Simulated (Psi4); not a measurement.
**AgF (SMILES [F][Ag]) at M06-2X/def2-TZVPD (core potential, sweep point 4)**

Aim: the vertical ionisation energy of AgF at M06-2X/def2-TZVPD (core potential, sweep point 4), from 2 runs. 

Program for the calculation: Psi4 1.11.

4 further runs of the same task are left out: 4 set aside as unsound or not needed.

### 1 The structure to begin with

AgF: 2 atoms, total charge 0, spin state singlet. SMILES: `[F][Ag]`. The coordinates come from a PBE0-D4/def2-TZVP relaxation.

Bond lengths: F1–Ag2 1.986 Å.

### 2 The energy at M06-2X/def2-TZVPD (core potential, sweep point 4)

The input, calc.dat:

```
memory 1600 mb

molecule {
  0 1
  F      1.62516447    -0.63173544     0.80426744
  Ag    -1.56941755     0.51797393    -0.79651956
  units bohr
  symmetry c1
}

set {
  puream true
  scf_type pk
  dft_radial_points 50
  dft_spherical_points 194
}

energy('m06-2x/def2-TZVPD')
```

On the command line:

```bash
$ psi4 calc.dat calc.out -n 1
```

calc.out:

```text
[...]
    !!!  WARNING: ECP capability is in beta. Please check occupations closely.  !!!
[...]
  Running in c1 symmetry.
[...]
  Nuclear repulsion =   45.555955623270691
[...]
  Multiplicity = 1
[...]
  Nalpha       = 14
  Nbeta        = 14
[...]
    Number of basis functions: 80
[...]
   @RKS iter   1:  -246.62036322016237   -4.86761e-01   7.47221e-03 ADIIS/DIIS
[...]
   @RKS iter  10:  -246.76262315521788   -1.43334e-08   2.94391e-07 DIIS
[...]
    Orbital Energies [Eh]
    ---------------------
    Doubly Occupied:
       1A    -25.104965     2A     -3.956447     3A     -2.516369
       4A     -2.516369     5A     -2.514350     6A     -1.157512
       7A     -0.481492     8A     -0.462183     9A     -0.462183
      10A     -0.450018    11A     -0.450017    12A     -0.368142
      13A     -0.368142    14A     -0.355435
[...]
  @RKS Final Energy:  -246.76262315521788
   => Energetics <=
    Nuclear Repulsion Energy =             45.5559556232706910
    One-Electron Energy =                -492.5855240118034430
    Two-Electron Energy =                 212.2075988501396182
    DFT Exchange-Correlation Energy =     -11.9406536168247399
    Empirical Dispersion Energy =           0.0000000000000000
    VV10 Nonlocal Energy =                  0.0000000000000000
    Total Energy =                       -246.7626231552178808
[...]
 Multipole Moments:
 ------------------------------------------------------------------------------------
     Multipole            Electronic (a.u.)      Nuclear  (a.u.)        Total (a.u.)
 ------------------------------------------------------------------------------------
 L = 1.  Multiply by 2.5417464519 to convert [e a0] to [Debye]
 Dipole X            :         -0.0000000           -0.0000000           -0.0000000
 Dipole Y            :          0.0000000            0.0000000            0.0000000
 Dipole Z            :        -20.4080046           17.9231738           -2.4848307
 Magnitude           :                                                    2.4848307
[...]
```

It took 2.3 s on 1 thread of AMD EPYC 9R45 (Zen 5), shared host; peak memory 0.38 GiB.

### 3 The doublet cation at the same level

The input, input.inp:

```
memory 1.6 GB

molecule {
  1 2
  F      1.62516447    -0.63173544     0.80426744
  Ag    -1.56941755     0.51797393    -0.79651956
  units au
  symmetry c1
}

set basis def2-TZVPD
set reference uks
set puream true
set scf_type pk
set dft_radial_points 50
set dft_spherical_points 194
set maxiter 150

result, w = energy('m06-2x', return_wfn=True)
```

On the command line:

```bash
$ psi4 -i input.inp -o input.out -n 1
```

input.out:

```text
[...]
    !!!  WARNING: ECP capability is in beta. Please check occupations closely.  !!!
[...]
  Running in c1 symmetry.
[...]
  Nuclear repulsion =   45.555955623270691
[...]
  Multiplicity = 2
[...]
  Nalpha       = 14
  Nbeta        = 13
[...]
    Number of basis functions: 80
[...]
   @UKS iter   1:  -246.14311174319835   -9.50923e-03   8.58556e-03 DIIS/ADIIS
[...]
   @UKS iter  11:  -246.36315982593564   -4.23392e-08   6.29956e-07 DIIS
[...]
   @S^2 Observed:                7.620245105E-01
[...]
    Orbital Energies [Eh]
    ---------------------
    Alpha Occupied:
       1A    -25.535058     2A     -4.281618     3A     -2.851856
       4A     -2.836049     5A     -2.836048     6A     -1.582630
       7A     -0.890377     8A     -0.809861     9A     -0.809861
      10A     -0.762315    11A     -0.762314    12A     -0.740857
      13A     -0.740856    14A     -0.732802
    Alpha Virtual:
      15A     -0.325943    16A     -0.185043    17A     -0.185043
      18A     -0.144577    19A     -0.081703    20A     -0.025691
      21A     -0.023822    22A     -0.023821    23A      0.007735
      24A      0.007735    25A      0.046976    26A      0.145912
[...]
  @UKS Final Energy:  -246.36315982593564
   => Energetics <=
    Nuclear Repulsion Energy =             45.5559556232706910
    One-Electron Energy =                -483.0386873934450023
    Two-Electron Energy =                 202.8749379114143494
    DFT Exchange-Correlation Energy =     -11.7553659671756510
    Empirical Dispersion Energy =           0.0000000000000000
    VV10 Nonlocal Energy =                  0.0000000000000000
    Total Energy =                       -246.3631598259356394
[...]
 Multipole Moments:
 ------------------------------------------------------------------------------------
     Multipole            Electronic (a.u.)      Nuclear  (a.u.)        Total (a.u.)
 ------------------------------------------------------------------------------------
 L = 1.  Multiply by 2.5417464519 to convert [e a0] to [Debye]
 Dipole X            :          0.0000005           -0.0000000            0.0000005
 Dipole Y            :         -0.0000001            0.0000000           -0.0000001
 Dipole Z            :        -18.9608396           17.9231738           -1.0376658
 Magnitude           :                                                    1.0376658
[...]
```

Run time: 2.9 s. Hardware: 1 thread of AMD EPYC 9R45 (Zen 5), shared host; peak memory 0.38 GiB.

### 4 Outcome

Level: M06-2X/def2-TZVPD (core potential, sweep point 4).

| quantity | value |
| --- | --- |
| singlet AgF: total energy | -246.76262 Eh |
| singlet AgF: dipole moment | 6.32 D |
| singlet AgF: HOMO energy | -9.67 eV |
| singlet AgF: LUMO energy | -2.57 eV |
| singlet AgF: HOMO–LUMO gap | 7.11 eV |
| doublet cation: total energy | -246.36316 Eh |
| doublet cation: HOMO energy (highest over α and β) | -19.64 eV |
| doublet cation: LUMO energy (lowest over α and β) | -12.24 eV |
| doublet cation: ⟨S²⟩ | 0.762 |
| vertical ionisation energy (to the doublet cation) | 10.870 eV |

**Reading.** Removing an electron at fixed nuclei costs 10.87 eV (251 kcal/mol). −ε(HOMO) before ionisation, 9.67 eV, is 1.20 eV below this ionisation energy.
